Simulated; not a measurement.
# A free layer of Hf2NO2

Aim: for Hf2NO2, apply electric fields across it.

Computed with an electronic-structure code (DFT PBE+D3(BJ), scalar-relativistic, plane waves, PAW, unless a step's input says otherwise).

3 further runs of the same task are left out: 1 that didn't finish, 2 set aside as unsound or not needed.

## (1) The starting structure

Symmetry: P-3m1, No. 164, trigonal system. The conventional cell has a = 3.214 Å, b = 3.214 Å, c = 34.000 Å, α = 90.00°, β = 90.00°, γ = 120.00°. Hf (site symmetry 3m) has 3 O at 2.10 Å and 3 N at 2.29 Å as nearest neighbours. N (site symmetry -3m) has 6 Hf at 2.29 Å as nearest neighbours. O (site symmetry 3m) has 3 Hf at 2.10 Å as nearest neighbours.

Structure file:

```cif
data_structure
_symmetry_space_group_name_H-M 'P 1'
_symmetry_Int_Tables_number 1
_cell_length_a 3.2143
_cell_length_b 3.2143
_cell_length_c 34.0000
_cell_angle_alpha 90.000
_cell_angle_beta 90.000
_cell_angle_gamma 120.000
_cell_volume 304.21
loop_
_atom_site_label
_atom_site_type_symbol
_atom_site_fract_x
_atom_site_fract_y
_atom_site_fract_z
_atom_site_occupancy
Hf1 Hf 0.33333 0.66667 0.53928 1
Hf2 Hf 0.66667 0.33333 0.46072 1
N1 N 0.00000 0.00000 0.50000 1
O1 O 0.66667 0.33333 0.56841 1
O2 O 0.33333 0.66667 0.43159 1
```

The sheet was relaxed beforehand at this level: -32970.2000 eV a cell, work function 4.54 eV.

## (2) Field of +0.10 V/Å along the normal

Along c the cell is not periodic, so the sheet has no images above or below.

input.yaml reads:

```yaml
crystal:
  lattice:
    - [3.2142604854, 0.0, 0.0]
    - [-1.6071302427, 2.7836312347, 0.0]
    - [0.0, 0.0, 34.0]
  atoms:
    - { symbol: Hf, position: [0.3333333333, 0.6666666667, 0.5392837018] }
    - { symbol: Hf, position: [0.6666666667, 0.3333333333, 0.4607162982] }
    - { symbol: "N", position: [0.0, 0.0, 0.5] }
    - { symbol: O, position: [0.6666666667, 0.3333333333, 0.5684107782] }
    - { symbol: O, position: [0.3333333333, 0.6666666667, 0.4315892218] }
  periodic: [true, true, false]
basis:
  ecutwfc: 420
kpoints:
  mp_grid: { grid: [12, 12, 1] }
  band_path:
    path:
      - [0, 0, 0]
      - [0.5, 0, 0]
      - [0.3333333333333, 0.3333333333333, 0]
      - [0, 0, 0]
    npoints: 8
hamiltonian:
  xc: pbe
  dispersion: d3bj
scf:
  occupations: { method: gaussian, width: 0.1 }
output:
  forces: true
  stress: true
  eigenvalues: true
efield:
  axis: 3
  amplitude: 0.1
```

Started as:

```sh
dft run input.yaml --threads 1 --pin off --max-ram 2560MiB --backend cpu --events-out ev --progress --plain --runs-dir out
```

What it wrote:

```text
Warning: RAYON_NUM_THREADS=1 ignored (pool sized by the plan → 1); use --threads N
Engine: dft, x86_64-unknown-linux-gnu
Pseudopotentials: kind: paw
Pseudopotential: Hf, paw, valence charge 26, recommended cutoff 420 eV (normal), Hf.paw
Pseudopotential: N, paw, valence charge 5, recommended cutoff 420 eV (normal), N.paw
Pseudopotential: O, paw, valence charge 6, recommended cutoff 420 eV (normal), O.paw
Functional definition: PBE
  parameter kappa = 0.804
  parameter beta = 0.06672455060314922
  exchange = pbe_x(kappa = kappa, mu = beta*pi^2/3)
  correlation = pbe_c(beta = beta)
Crystal: 5 atoms, lattice volume = 304.209 Å³
Basis set: ecut = 420 eV, 6005 PW (Γ), exchange–correlation on 48×48×480 points (8 copies of the dense FFT grid, shifted against one another)
Bands: 42, of which v1, the nominal top of the filled ones, is band 35 counted from 1 (34 counted from 0)
Symmetry: 6 space group operations
k-points: 19 of 144 (time reversal used)
Non-local potential: Hf, projectors of the file, l = 0: 3, l = 1: 2, l = 2: 2, l = 3: 3
Non-local potential: N, projectors of the file, l = 0: 2, l = 1: 2, l = 2: 1
Non-local potential: O, projectors of the file, l = 0: 2, l = 1: 2, l = 2: 1
PAW form: soft (Blöchl's): semilocal exchange-correlation on the pseudo side does not see the compensation charge
PAW one-centre angular grid: Hf, 590 points (default); XC on 64 Gauss nodes
PAW one-centre angular grid: N, 110 points (default); XC on 64 Gauss nodes
PAW one-centre angular grid: O, 110 points (default); XC on 64 Gauss nodes
Initial density: superposition of atomic densities (neutral atoms: chi_scale 0, normalization atom, screened)
Initial wavefunctions: pseudopotential atomic-orbital guess
Functional: x = pbe(κ = 0.804, μ = 0.2195149727645171), c = pbe(β = 0.06672455060314922)
SCF iter   1: F=—  HF=-32975.987615 eV  |F-HF|=—  |Δ(HF+E_count)|=         —  Δρ=7.75e-2  dr2=2.13e1  ethr=3.10e-3  p=0.033 e·Å  V_vac-E_F(+/−)=7.21/6.03 eV  ⟨swp⟩=12.2  Hψ=4899  notcnv=0
efield: sawtooth ramp at fractional position 0.7794 (placed from the atoms, in the widest stretch of the axis that holds none; the zero of the levels goes with the place), width 0.4412; the density the first Hamiltonian is built on has a dipole p = 0.033 e·Å; `efield.dipole_correction` is off, so that where the cell repeats along the axis the dipole's images put a field D = 1.93e-2 V/Å through it; the planar-averaged density in the ramp window peaks in size at 9.6e-7 e/Å³
preconditioner: auto → LDOS  [insulator: Δε(μ)=0.242 eV  Ē_g=17.832 eV  σ=0.100 eV  W_gap=0.77  n_scr=22 (ndim 8)  ℏωp=17.2 eV  f_vac=0.772  D(μ)=0.90/eV (n_scr^D=6)  ε∞_Penn≈1.9  β→1.0]
SCF iter   2: F=—  HF=-32977.346049 eV  |F-HF|=—  |Δ(HF+E_count)|=    1.36e0  Δρ=1.05e-1  dr2=3.03e1  ethr=3.10e-3  p=0.024 e·Å  V_vac-E_F(+/−)=3.28/1.92 eV  ⟨swp⟩=6.6  Hψ=2793  notcnv=0  defer=40
SCF iter   3: F=—  HF=-32970.282441 eV  |F-HF|=—  |Δ(HF+E_count)|=    7.06e0  Δρ=1.83e-2  dr2=5.32e-1  ethr=3.10e-3  p=0.029 e·Å  V_vac-E_F(+/−)=4.88/3.62 eV  ⟨swp⟩=5.4  Hψ=2500  notcnv=0  defer=37
SCF iter   4: F=—  HF=-32970.238971 eV  |F-HF|=—  |Δ(HF+E_count)|=   4.35e-2  Δρ=3.50e-3  dr2=3.07e-2  ethr=7.72e-4  p=0.027 e·Å  V_vac-E_F(+/−)=5.08/3.79 eV  ⟨swp⟩=3.4  Hψ=1857  notcnv=0  defer=37
SCF iter   5: F=—  HF=-32970.211200 eV  |F-HF|=—  |Δ(HF+E_count)|=   2.78e-2  Δρ=2.19e-3  dr2=9.29e-3  ethr=4.45e-5  p=0.027 e·Å  V_vac-E_F(+/−)=5.07/3.78 eV  ⟨swp⟩=3.2  Hψ=2104  notcnv=0  defer=37
SCF iter   6: F=—  HF=-32970.208009 eV  |F-HF|=—  |Δ(HF+E_count)|=   3.19e-3  Δρ=6.48e-4  dr2=4.84e-4  ethr=1.35e-5  p=0.028 e·Å  V_vac-E_F(+/−)=5.12/3.85 eV  ⟨swp⟩=3.7  Hψ=1923  notcnv=0  defer=37
SCF iter   7: F=—  HF=-32970.208603 eV  |F-HF|=—  |Δ(HF+E_count)|=   5.95e-4  Δρ=3.29e-4  dr2=2.42e-4  ethr=7.01e-7  p=0.028 e·Å  V_vac-E_F(+/−)=5.14/3.87 eV  ⟨swp⟩=3.1  Hψ=1653  notcnv=0  defer=37
SCF iter   8: F=—  HF=-32970.208523 eV  |F-HF|=—  |Δ(HF+E_count)|=   8.08e-5  Δρ=1.11e-4  dr2=1.86e-5  ethr=3.51e-7  p=0.028 e·Å  V_vac-E_F(+/−)=5.14/3.87 eV  ⟨swp⟩=3.3  Hψ=1806  notcnv=0  defer=37
SCF iter   9: F=—  HF=-32970.208475 eV  |F-HF|=—  |Δ(HF+E_count)|=   4.80e-5  Δρ=2.99e-5  dr2=3.38e-6  ethr=2.69e-8  p=0.028 e·Å  V_vac-E_F(+/−)=5.15/3.87 eV  ⟨swp⟩=3.9  Hψ=2222  notcnv=0  defer=37
SCF iter  10: F=—  HF=-32970.208475 eV  |F-HF|=—  |Δ(HF+E_count)|=   1.28e-7  Δρ=1.30e-5  dr2=6.44e-7  ethr=4.90e-9  p=0.028 e·Å  V_vac-E_F(+/−)=5.15/3.87 eV  ⟨swp⟩=3.0  Hψ=1753  notcnv=0  defer=37
SCF iter  11: F=—  HF=-32970.208474 eV  |F-HF|=—  |Δ(HF+E_count)|=   3.00e-7  Δρ=4.07e-6  dr2=1.79e-7  ethr=9.33e-10  p=0.028 e·Å  V_vac-E_F(+/−)=5.15/3.87 eV  ⟨swp⟩=3.3  Hψ=1745  notcnv=0  defer=37
SCF iter  12: F=-32970.208475 eV  HF=-32970.208475 eV  |F-HF|=7.03e-9  |Δ(HF+E_count)|=   3.67e-7  Δρ=2.38e-6  dr2=4.23e-8  ethr=1.45e-10  p=0.028 e·Å  V_vac-E_F(+/−)=5.15/3.87 eV  ⟨swp⟩=23.6  Hψ=6204  notcnv=0
SCF 1 converged in 12 iterations: F = -32970.208475 eV  dr2 = 4.23e-8
NSCF: frozen V_eff on 25 k-points
efield: sawtooth ramp at fractional position 0.7794 (kept from the solve that this one continues, or follows in the run), width 0.4412; the density the first Hamiltonian is built on has a dipole p = 0.028 e·Å; `efield.dipole_correction` is off, so that where the cell repeats along the axis the dipole's images put a field D = 1.65e-2 V/Å through it; the planar-averaged density in the ramp window peaks in size at 6.1e-7 e/Å³
SCF converged after 12 iterations
Free energy (F): -32970.208475 eV
Harris-Foulkes:  -32970.208475 eV  (|F-HF|=7.03e-9)
Internal energy: -32970.194211 eV  (E = F + TS)
E sigma→0 (E₀):  -32970.201343 eV
Entropy (-TS):   -0.014264 eV (-2.853 meV/atom)
Fermi energy:    -4.542845 eV
Dipole field:    D = 0.016436 V/Å  (p = 0.027632 e·Å, saw-weighted)
Work function:   not extracted (applied field tilts the vacuum); planar V_es + V_field profile in the machine report
Levels:          The Fermi level and band energies are counted from a zero that moves with the ramp; work functions are not
--- Per-component energies (eV) ---
  E_band       = -1526.164587
  E_kinetic    = 1326.895191
  E_local      = -332873.738093  (includes V_loc(G=0)·N_el)
  E_nonlocal   = -2345.527343
  E_hartree    = 165203.491226
  E_xc         = -808.634587
  E_vxc        = -798.444133  (∫ρ·V_xc dr)
  E_paw        = -14297.984162  (= ΣΔE_a)
  E_vpaw       = 2757.665277  (= ΣTr[D̂ρ^β])
  E_aug_tail   = 0.005003  (compensation charges beyond the density's cutoff)
  E_efield     = -0.002763  (sawtooth field / dipole correction)
  E_vefield    = -0.002763  (∫n·V_field dr)
  E_ewald      = 150826.259020
  E_disp       = -0.957702  (pairwise vdW)
  E_smearing   = -0.014264  (= −TS)
  E_closure    = -0.000000  (closes the sum)
  Σ components = -32970.208475   (vs F -32970.208475, Δ=0.00e0)
--- Forces (eV/Å), atoms counted from 1 ---
  atom   1  Hf     0.00000000     0.00000000     0.04802468
  atom   2  Hf     0.00000000     0.00000000     0.04698374
  atom   3  N      0.00000000     0.00000000    -0.01087491
  atom   4  O      0.00000000     0.00000000    -0.04196176
  atom   5  O      0.00000000     0.00000000    -0.04213246
  max |Σ_I F_I| component: 3.93e-5 eV/Å
--- 2D stress c σ (N/m, compression-positive) ---
       -0.007950       0.000000       0.000000
        0.000000      -0.007950       0.000000
        0.000000       0.000000       0.000000
  P = ½ c Tr σ = -0.0080 N/m
--- Band table (eV; the first three rows and the last of 19) ---
  k-point 0: bands = ["-67.7490", "-67.7239", "-36.8096", "-36.4105", "-36.2311", "-36.2311", "-36.1952", "-36.1952", "-24.5654", "-24.3402", "-20.6317", "-17.6438", "-17.6438", "-17.6314", "-17.6145", "-17.6145", "-17.6074", "-17.6049", "-17.5788", "-17.5788", "-17.5595", "-17.5595", "-17.5406", "-17.5330", "-17.4603", "-12.2382", "-11.1687", "-11.1687", "-10.3032", "-10.3032", "-10.2933", "-8.3613", "-7.9019", "-7.9019", "-3.9046", "-3.9046", "-3.8151", "-2.2047", "-2.0415", "-2.0415", "-1.3568", "-0.9448"]
  k-point 1: bands = ["-67.7461", "-67.7217", "-36.7925", "-36.4232", "-36.2698", "-36.2486", "-36.2445", "-36.2026", "-24.4959", "-24.3021", "-20.6454", "-17.6411", "-17.6403", "-17.6290", "-17.6202", "-17.6122", "-17.6052", "-17.5924", "-17.5817", "-17.5798", "-17.5623", "-17.5600", "-17.5451", "-17.5378", "-17.4708", "-12.1886", "-11.1657", "-11.0922", "-10.4440", "-10.2589", "-10.1606", "-8.3682", "-8.1853", "-8.0650", "-4.0854", "-3.6730", "-3.6386", "-2.1536", "-1.9824", "-1.6971", "-1.4554", "-0.9936"]
  k-point 2: bands = ["-67.7379", "-67.7155", "-36.7458", "-36.5053", "-36.4004", "-36.3152", "-36.2795", "-36.2245", "-24.3260", "-24.2063", "-20.6579", "-17.6321", "-17.6309", "-17.6240", "-17.6195", "-17.6063", "-17.5993", "-17.5906", "-17.5822", "-17.5722", "-17.5693", "-17.5646", "-17.5557", "-17.5484", "-17.4959", "-12.0827", "-11.1152", "-10.8964", "-10.6138", "-10.1512", "-9.9344", "-9.2208", "-8.4070", "-8.0482", "-4.5224", "-3.2721", "-3.1431", "-1.9219", "-1.7296", "-1.6054", "-0.9940", "-0.8266"]
  k-point 18: bands = ["-67.6964", "-67.6886", "-36.8291", "-36.8207", "-36.7504", "-36.5990", "-36.3910", "-36.3832", "-23.8619", "-23.8258", "-20.3025", "-17.6279", "-17.6227", "-17.6036", "-17.6032", "-17.6002", "-17.5909", "-17.5857", "-17.5830", "-17.5804", "-17.5743", "-17.5669", "-17.5453", "-17.5384", "-17.5038", "-11.4910", "-11.4867", "-10.7642", "-10.7149", "-10.1638", "-9.6681", "-9.6563", "-9.0406", "-9.0175", "-3.4403", "-2.8713", "-2.8616", "-1.6310", "-1.0305", "-1.0292", "1.2082", "1.5939"]
```

Run time: 45 s. Hardware: 1 thread of Intel Xeon at 2.70GHz, shared host; peak memory 0.57 GiB.

bands.tsv at the labelled points (eV, zero at the Fermi level; the bands nearest the Fermi level):

```tsv
point	band 31	band 32	band 33	band 34	band 35	band 36	band 37	band 38
Γ	-5.75	-3.82	-3.36	-3.36	0.64	0.64	0.73	2.34
M	-5.08	-5.03	-4.13	-4.04	-0.83	1.94	3.06	3.67
K	-5.12	-5.11	-4.50	-4.47	1.10	1.67	1.68	2.91
Γ	-5.75	-3.82	-3.36	-3.36	0.64	0.64	0.73	2.34
```

## (3) A run with other settings

Changes to input.yaml since step 2:

```diff
@@ -16,9 +16,2 @@
   mp_grid: { grid: [12, 12, 1] }
-  band_path:
-    path:
-      - [0, 0, 0]
-      - [0.5, 0, 0]
-      - [0.3333333333333, 0.3333333333333, 0]
-      - [0, 0, 0]
-    npoints: 8
 hamiltonian:
@@ -27,7 +20,8 @@
 scf:
-  occupations: { method: gaussian, width: 0.1 }
+  occupations: { method: fixed }
+  max_iter: 100
 output:
   forces: true
+  eigenvalues: true
   stress: true
-  eigenvalues: true
 efield:
```

Started as:

```sh
dft run input.yaml --threads 1 --pin off --max-ram 2560MiB --backend cpu --events-out ev --progress --plain --runs-dir out
```

What it wrote:

```text
Error: inconsistent input (scf.occupations.method, magnetization): a σ = 0 step fill (method: fixed, or a smearing width below the step floor) cannot realise an odd electron count (69) without a locked total moment — the per-k integer fill puts the same N_el/2 bands in each spin channel; set magnetization.spin_polarized: true with magnetization.spin_locking.lock_magnetization: hard and an odd magnetization.initial_magnetization (the unpaired electron then fills one channel), or use a smearing method with a finite width, such as fermi_dirac
```

It took 0.13 s on 1 thread of Intel Xeon at 2.70GHz, shared host; peak memory 0.085 GiB.

## (4) Why it ended so

The program refused the input before any cycle. Its message: «inconsistent input (scf.occupations.method, magnetization): a σ = 0 step fill (method: fixed, or a smearing width below the step floor) cannot realise an odd electron count (69) without a locked total moment ...»

Look at the input: scf.occupations.method is fixed. Integer fillings are wrong where bands cross the Fermi level, and an odd count or a moment must be fixed by hand.

The cure: set scf.occupations.method to gaussian.

(Continued in part 2 of 4.)
